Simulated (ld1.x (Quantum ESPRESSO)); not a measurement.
# V: generating and testing a TM potential, part 2 of 2

Task: generate the file, and judge it by its errors in other configurations, its logarithmic derivatives, its ghosts and its cutoff.

ld1.x (Quantum ESPRESSO) 7.5; LDA (PW92), scalar-relativistic. Step numbers count through all parts.

## (3) Transferability test

V.test.in

```
 &input
   title='V', zed=23., rel=1, dft='PW', iswitch=2,
   config='[Ar] 3d4 4s1 4p0'
 /
 &test
   file_pseudo='V.UPF', nconf=10,
   configts(1)='3s2 3p6 3d4 4s1 4p0',
   configts(2)='3s2 3p6 3d3 4s2 4p0',
   configts(3)='3s2 3p6 3d3 4s1 4p0',
   configts(4)='3s2 3p6 3d3 4s0 4p0',
   configts(5)='3s1 3p6 3d3 4s2 4p0',
   configts(6)='3s2 3p6 3d3 4s0 4p2',
   configts(7)='3s2 3p6 3d1 4s0 4p0',
   configts(8)='3s2 3p6 3d4 4s0 4p0',
   configts(9)='3s2 3p6 3d4 4s1 4p0', lsdts(9)=1,
   configts(10)='3s2 3p6 3d3 4s2 4p0', lsdts(10)=1
 /
```

Started as:

```console
ld1.x < V.test.in > V.test.out
```

V.test.out, the pseudopotential blocks:

```text
     ---------------------- Testing the pseudopotential ----------------------

     V
     scalar relativistic calculation

     atomic number is 23.00   valence charge is 13.00
     dft =PW   lsd =0 sic =0 latt =0  beta=0.20 tr2=1.0E-14
     mesh =1181 r(mesh) = 100.93793 xmin = -7.00 dx = 0.01250

     n l     nl             e AE (Ry)        e PS (Ry)    De AE-PS (Ry)
     1 0     3S   1( 2.00)       -4.86337       -4.86347        0.00010
     2 1     3P   1( 6.00)       -2.97220       -2.97226        0.00006
     3 2     3D   1( 4.00)       -0.19290       -0.19289       -0.00001
     2 0     4S   1( 1.00)       -0.29698       -0.29934        0.00236
     3 1     4P   1( 0.00)       -0.08350       -0.08375        0.00025

     eps = 1.2E-15  iter = 12

     Etot =   -1894.083264 Ry,    -947.041632 Ha,  -25770.315643 eV
     Etotps =  -169.259759 Ry,     -84.629880 Ha,   -2302.896342 eV

     Ekin =      66.700229 Ry,      33.350115 Ha,     907.502853 eV
     Encl =    -290.893147 Ry,    -145.446573 Ha,   -3957.802885 eV
     Ehrt =     118.823589 Ry,      59.411795 Ha,    1616.677294 eV
     Ecxc =     -45.140680 Ry,     -22.570340 Ha,    -614.170245 eV
     (Ecc =     -26.319958 Ry,     -13.159979 Ha,    -358.101269 eV)
     Epseu=     -18.749751 Ry,      -9.374876 Ha,    -255.103360 eV

     ---------------------- End of pseudopotential test ----------------------

     ---------------------- Testing the pseudopotential ----------------------

     V
     [...]
     n l     nl             e AE (Ry)        e PS (Ry)    De AE-PS (Ry)
     1 0     3S   1( 2.00)       -5.13256       -5.12925       -0.00331
     2 1     3P   1( 6.00)       -3.23093       -3.22795       -0.00298
     3 2     3D   1( 3.00)       -0.39554       -0.39140       -0.00414
     2 0     4S   1( 2.00)       -0.35620       -0.35497       -0.00123
     3 1     4P   1( 0.00)       -0.11216       -0.10930       -0.00286

     eps = 7.4E-15  iter = 12

     Etot =   -1894.122584 Ry,    -947.061292 Ha,  -25770.850618 eV
     Etotps =  -169.301690 Ry,     -84.650845 Ha,   -2303.466841 eV
     dEtot_ae =      -0.039320 Ry
     dEtot_ps =      -0.041931 Ry,   Delta E=       0.002611 Ry

     [...]
     ---------------------- End of pseudopotential test ----------------------

     ---------------------- Testing the pseudopotential ----------------------

     V
     [...]
     n l     nl             e AE (Ry)        e PS (Ry)    De AE-PS (Ry)
     1 0     3S   1( 2.00)       -5.69700       -5.70327        0.00627  !
     2 1     3P   1( 6.00)       -3.79568       -3.80203        0.00635  !
     3 2     3D   1( 3.00)       -0.94944       -0.95516        0.00571  !
     2 0     4S   1( 1.00)       -0.82016       -0.83518        0.01502  !
     3 1     4P   1( 0.00)       -0.51546       -0.53029        0.01483  !

     eps = 8.3E-15  iter = 10

     Etot =   -1893.539440 Ry,    -946.769720 Ha,  -25762.916537 eV
     Etotps =  -168.712359 Ry,     -84.356180 Ha,   -2295.448583 eV
     dEtot_ae =       0.543824 Ry
     dEtot_ps =       0.547400 Ry,   Delta E=      -0.003576 Ry

     [...]
     ---------------------- End of pseudopotential test ----------------------

     ---------------------- Testing the pseudopotential ----------------------

     V
     [...]
     n l     nl             e AE (Ry)        e PS (Ry)    De AE-PS (Ry)
     1 0     3S   1( 2.00)       -6.35423       -6.37301        0.01878  !
     2 1     3P   1( 6.00)       -4.45221       -4.47069        0.01848  !
     3 2     3D   1( 3.00)       -1.58660       -1.60670        0.02010  !
     2 0     4S   1( 0.00)       -1.31446       -1.36998        0.05552  !
     3 1     4P   1( 0.00)       -0.95064       -1.01509        0.06445  !

     eps = 2.9E-15  iter = 12

     Etot =   -1892.470887 Ry,    -946.235444 Ha,  -25748.378139 eV
     Etotps =  -167.613145 Ry,     -83.806572 Ha,   -2280.493008 eV
     dEtot_ae =       1.612377 Ry
     dEtot_ps =       1.646615 Ry,   Delta E=      -0.034238 Ry

     [...]
     ---------------------- End of pseudopotential test ----------------------

     ---------------------- Testing the pseudopotential ----------------------

     V
     [...]
     n l     nl             e AE (Ry)        e PS (Ry)    De AE-PS (Ry)
     1 0     3S   1( 1.00)       -6.23733       -6.23579       -0.00154
     2 1     3P   1( 6.00)       -4.31374       -4.31194       -0.00180
     3 2     3D   1( 3.00)       -1.38507       -1.38327       -0.00180
     2 0     4S   1( 2.00)       -0.94640       -0.95313        0.00673  !
     3 1     4P   1( 0.00)       -0.60227       -0.60700        0.00473

     eps = 2.1E-15  iter = 10

     Etot =   -1888.459570 Ry,    -944.229785 Ha,  -25693.801388 eV
     Etotps =  -163.639906 Ry,     -81.819953 Ha,   -2226.434341 eV
     dEtot_ae =       5.623694 Ry
     dEtot_ps =       5.619853 Ry,   Delta E=       0.003841 Ry

     [...]
     ---------------------- End of pseudopotential test ----------------------

     ---------------------- Testing the pseudopotential ----------------------

     V
     [...]
     n l     nl             e AE (Ry)        e PS (Ry)    De AE-PS (Ry)
     1 0     3S   1( 2.00)       -5.33062       -5.32673       -0.00389
     2 1     3P   1( 6.00)       -3.42866       -3.42502       -0.00365
     3 2     3D   1( 3.00)       -0.58077       -0.57651       -0.00425
     2 0     4S   1( 0.00)       -0.47032       -0.46984       -0.00048
     3 1     4P   1( 2.00)       -0.20009       -0.19362       -0.00647  !

     eps = 6.4E-15  iter = 14

     Etot =   -1893.608390 Ry,    -946.804195 Ha,  -25763.854655 eV
     Etotps =  -168.778955 Ry,     -84.389477 Ha,   -2296.354666 eV
     dEtot_ae =       0.474874 Ry
     dEtot_ps =       0.480804 Ry,   Delta E=      -0.005931 Ry

     [...]
     ---------------------- End of pseudopotential test ----------------------

     ---------------------- Testing the pseudopotential ----------------------

     V
     [...]
     n l     nl             e AE (Ry)        e PS (Ry)    De AE-PS (Ry)
     1 0     3S   1( 2.00)       -9.03346       -9.04135        0.00789  !
     2 1     3P   1( 6.00)       -7.08334       -7.09280        0.00946  !
     3 2     3D   1( 1.00)       -4.07591       -4.08023        0.00431
     2 0     4S   1( 0.00)       -2.85288       -2.95092        0.09804  !
     3 1     4P   1( 0.00)       -2.34041       -2.44791        0.10749  !

     eps = 8.5E-15  iter = 21

     Etot =   -1886.936356 Ry,    -943.468178 Ha,  -25673.077008 eV
     Etotps =  -162.050186 Ry,     -81.025093 Ha,   -2204.805100 eV
     dEtot_ae =       7.146908 Ry
     dEtot_ps =       7.209573 Ry,   Delta E=      -0.062665 Ry

     [...]
     ---------------------- End of pseudopotential test ----------------------

     ---------------------- Testing the pseudopotential ----------------------

     V
     [...]
     n l     nl             e AE (Ry)        e PS (Ry)    De AE-PS (Ry)
     1 0     3S   1( 2.00)       -5.35575       -5.37397        0.01822  !
     2 1     3P   1( 6.00)       -3.46724       -3.48481        0.01757  !
     3 2     3D   1( 4.00)       -0.68050       -0.69883        0.01834  !
     2 0     4S   1( 0.00)       -0.71400       -0.74475        0.03075  !
     3 1     4P   1( 0.00)       -0.43557       -0.46942        0.03385  !

     eps = 5.3E-15  iter = 11

     Etot =   -1893.581288 Ry,    -946.790644 Ha,  -25763.485913 eV
     Etotps =  -168.743535 Ry,     -84.371768 Ha,   -2295.872757 eV
     dEtot_ae =       0.501976 Ry
     dEtot_ps =       0.516224 Ry,   Delta E=      -0.014248 Ry

     [...]
     ---------------------- End of pseudopotential test ----------------------

     ---------------------- Testing the pseudopotential ----------------------

     V
     [...]
     n l     nl             e AE (Ry)        e PS (Ry)    De AE-PS (Ry)
     1 0     3S   1( 1.00)       -4.90859       -4.91074        0.00215
     2 1     3P   1( 3.00)       -3.01769       -3.01937        0.00168
     3 2     3D   1( 4.00)       -0.23839       -0.23646       -0.00193
     2 0     4S   1( 1.00)       -0.32814       -0.32656       -0.00158
     3 1     4P   1( 0.00)       -0.09959       -0.09808       -0.00151
     1 0     3S   2( 1.00)       -4.67876       -4.66833       -0.01043  !
     2 1     3P   2( 3.00)       -2.78967       -2.78068       -0.00900  !
     3 2     3D   2( 0.00)       -0.02983       -0.03711        0.00729  !
     2 0     4S   2( 0.00)       -0.18948       -0.21996        0.03048  !
     3 1     4P   2( 0.00)       -0.02410       -0.03133        0.00723  !

     eps = 1.1E-16  iter = 18

     Etot =   -1894.322427 Ry,    -947.161214 Ha,  -25773.569623 eV
     Etotps =  -169.490799 Ry,     -84.745400 Ha,   -2306.039805 eV
     dEtot_ae =      -0.239163 Ry
     dEtot_ps =      -0.231040 Ry,   Delta E=      -0.008123 Ry

     [...]
     ---------------------- End of pseudopotential test ----------------------

     ---------------------- Testing the pseudopotential ----------------------

     V
     [...]
     n l     nl             e AE (Ry)        e PS (Ry)    De AE-PS (Ry)
     1 0     3S   1( 1.00)       -5.19787       -5.19712       -0.00075
     2 1     3P   1( 3.00)       -3.29553       -3.29468       -0.00085
     3 2     3D   1( 3.00)       -0.45396       -0.44921       -0.00475
     2 0     4S   1( 1.00)       -0.37691       -0.37388       -0.00303
     3 1     4P   1( 0.00)       -0.12192       -0.11788       -0.00404
     1 0     3S   2( 1.00)       -5.00097       -4.98924       -0.01172  !
     2 1     3P   2( 3.00)       -3.10270       -3.09216       -0.01054  !
     3 2     3D   2( 0.00)       -0.28793       -0.28147       -0.00646  !
     2 0     4S   2( 1.00)       -0.32584       -0.32648        0.00064
     3 1     4P   2( 0.00)       -0.10009       -0.09816       -0.00193

     eps = 1.7E-15  iter = 12

     Etot =   -1894.247629 Ry,    -947.123815 Ha,  -25772.551940 eV
     Etotps =  -169.428320 Ry,     -84.714160 Ha,   -2305.189724 eV
     dEtot_ae =      -0.164365 Ry
     dEtot_ps =      -0.168560 Ry,   Delta E=       0.004196 Ry

     [...]
     ---------------------- End of pseudopotential test ----------------------
```

The tests as a table, with energies relative to 3s2 3p6 3d4 4s1 4p0. Spin-polarised rows fill open shells by Hund's rule and count from the unpolarised reference. The frozen-core shift comes from a second all-electron run, not shown, with the core orbitals held at their reference shape; it is that run's ΔE less the relaxed one.

| valence configuration | charge | ΔE all-electron (eV) | error AE − PS (meV) | frozen-core shift (meV) |
| --- | --- | --- | --- | --- |
| 3s2 3p6 3d3 4s2 4p0 | 0 | -0.535 | +36 | -1.7 |
| 3s2 3p6 3d3 4s1 4p0 | +1 | 7.399 | -49 | -1.3 |
| 3s2 3p6 3d3 4s0 4p0 | +2 | 21.938 | -466 | -0.6 |
| 3s1 3p6 3d3 4s2 4p0 | +1 | 76.514 | +52 | +5.8 |
| 3s2 3p6 3d3 4s0 4p2 | 0 | 6.461 | -81 | -1.4 |
| 3s2 3p6 3d1 4s0 4p0 | +4 | 97.239 | -853 | -4.4 |
| 3s2 3p6 3d4 4s0 4p0 | +1 | 6.830 | -194 | +1.0 |
| 3s2 3p6 3d4 4s1 4p0 (spin-polarised) | 0 | -3.254 | -111 | +3.6 |
| 3s2 3p6 3d3 4s2 4p0 (spin-polarised) | 0 | -2.236 | +57 | +1.2 |

## (4) Does it scatter like the atom?

Taken from the files of the generation run. The phase is arctan(r·u′/u) with u = r·R, unwrapped, with energies in Ry. A pole is an energy at which the radial function vanishes at the test radius. The pseudo phase is shifted by a multiple of π to meet the all-electron one at the reference energy. Levels narrower than the energy grid can be missing from the poles. The last column is the largest difference on the grid between −1 and +1 Ry.

| channel | radius (bohr) | reference (Ry) | poles AE | poles PS | window around the reference with phases within 0.05 rad (Ry) | largest difference near zero (rad) |
| --- | --- | --- | --- | --- | --- | --- |
| s | 1.34 | -4.86 | -2.38 | -2.40 | the whole range | 0.005 |
| p | 1.34 | -2.97 | -0.19 | -0.20 | the whole range | 0.002 |
| d | 1.34 | -0.19 | 2.78 | 2.83 | the whole range | 0.002 |

Phases (rad) along the scan:

| E (Ry) | s AE | s PS | d AE | d PS |
| --- | --- | --- | --- | --- |
| -7.00 | 0.738 | 0.735 | 1.274 | 1.275 |
| -6.48 | 0.414 | 0.411 | 1.261 | 1.261 |
| -5.96 | -0.139 | -0.141 | 1.245 | 1.245 |
| -5.44 | -0.723 | -0.724 | 1.226 | 1.227 |
| -4.92 | -1.083 | -1.084 | 1.204 | 1.204 |
| -4.40 | -1.281 | -1.281 | 1.176 | 1.177 |
| -3.88 | -1.399 | -1.400 | 1.142 | 1.143 |
| -3.36 | -1.477 | -1.478 | 1.097 | 1.098 |
| -2.84 | -1.533 | -1.534 | 1.036 | 1.038 |
| -2.32 | -1.575 | -1.577 | 0.948 | 0.950 |
| -1.80 | -1.610 | -1.612 | 0.812 | 0.814 |
| -1.28 | -1.639 | -1.641 | 0.582 | 0.583 |
| -0.76 | -1.664 | -1.667 | 0.173 | 0.174 |
| -0.24 | -1.688 | -1.691 | -0.411 | -0.411 |
| 0.28 | -1.709 | -1.714 | -0.897 | -0.896 |
| 0.80 | -1.730 | -1.736 | -1.181 | -1.179 |
| 1.32 | -1.751 | -1.758 | -1.346 | -1.343 |
| 1.84 | -1.772 | -1.780 | -1.451 | -1.447 |
| 2.36 | -1.794 | -1.804 | -1.525 | -1.520 |
| 2.88 | -1.818 | -1.830 | -1.581 | -1.575 |
| 3.40 | -1.843 | -1.859 | -1.626 | -1.619 |
| 3.92 | -1.872 | -1.892 | -1.666 | -1.657 |
| 4.44 | -1.904 | -1.930 | -1.701 | -1.691 |
| 4.96 | -1.941 | -1.976 | -1.736 | -1.722 |

## (5) Plane-wave convergence, by spherical Bessel functions

This step uses the generator's waves and projectors in a separate script. Basis: spherical Bessel functions vanishing at 20 bohr, q² up to the cutoff; potential fixed at the reference.

All-electron valence levels (Ry): 3p -2.9722, 4p -0.0835, 3d -0.1929, 3s -4.8634, 4s -0.2970. The lowest levels of each channel (Ry) by cutoff; the last column sums, over occupied levels, occupation times the distance from the level at 400 Ry. A positive value at high cutoff is not a bound level.

| cutoff (Ry) | p #1 | p #2 | d #1 | s #1 | s #2 | f #1 | Σ f·Δε (mRy) |
| --- | --- | --- | --- | --- | --- | --- | --- |
| 8 | -1.5101 | -0.0335 | 0.0454 | -4.1627 | -0.2474 | 0.1052 | 11179.5 |
| 21 | -2.7459 | -0.0742 | 0.0419 | -4.3285 | -0.2603 | 0.1052 | 3406.4 |
| 50 | -2.9606 | -0.0833 | -0.0064 | -4.8170 | -0.2953 | 0.1052 | 913.3 |
| 90 | -2.9702 | -0.0836 | -0.1727 | -4.8430 | -0.2980 | 0.1052 | 135.4 |
| 140 | -2.9720 | -0.0837 | -0.1928 | -4.8606 | -0.2991 | 0.1052 | 7.8 |
| 180 | -2.9722 | -0.0837 | -0.1928 | -4.8627 | -0.2993 | 0.1052 | 2.5 |
| 260 | -2.9723 | -0.0837 | -0.1929 | -4.8633 | -0.2993 | 0.1052 | 0.5 |
| 350 | -2.9723 | -0.0837 | -0.1929 | -4.8634 | -0.2993 | 0.1052 | 0.0 |
| 400 | -2.9723 | -0.0837 | -0.1929 | -4.8635 | -0.2993 | 0.1052 | 0.0 |

The sum stays within 10 mRy from 140 Ry and within 1 mRy from 260 Ry. The sum leaves out empty levels, which can need more. Ghost test: no level below the all-electron spectrum of its channel (p, d, s, f tested).

## (6) What came out

The summary covers parts 1 to 2.

| quantity | value |
| --- | --- |
| cutoffs for 10 and 1 mRy, occupied levels | 140 Ry and 260 Ry |
| bound ghosts | none found |
| largest miss of a reference level | 32 meV (4s) |
| largest test error (AE − PS), unpolarised tests | -853 meV, for 3s2 3p6 3d1 4s0 4p0 |
| largest phase difference near zero energy, channels read | 0.005 rad |

In words: Already in the reference configuration the 4s level is off by 32 meV; it has no partial wave or projector of its own. By total energies transferability is poor: the largest error is 853 meV on 97.2 eV, for 3s2 3p6 3d1 4s0 4p0. That test lies far up in energy; among those under 40 eV, nearer to bonding, the largest error is 466 meV. Freezing the core alone would shift it much less, so the error comes from the pseudisation. It counts as very hard, with 140 Ry needed at the looser tolerance. The slowest occupied level is 3s: taken alone it needs 180 Ry to come within 1 mRy, against 140 Ry for 3d. The Bessel-basis test finds no level below the valence levels. Near zero energy the phases of the channels with partial waves agree within 0.005 rad. These are tests on the free atom; a crystal test is still owed.

Timing: the calculation behind this took 5.3 s of wall time on one thread (processor not recorded).
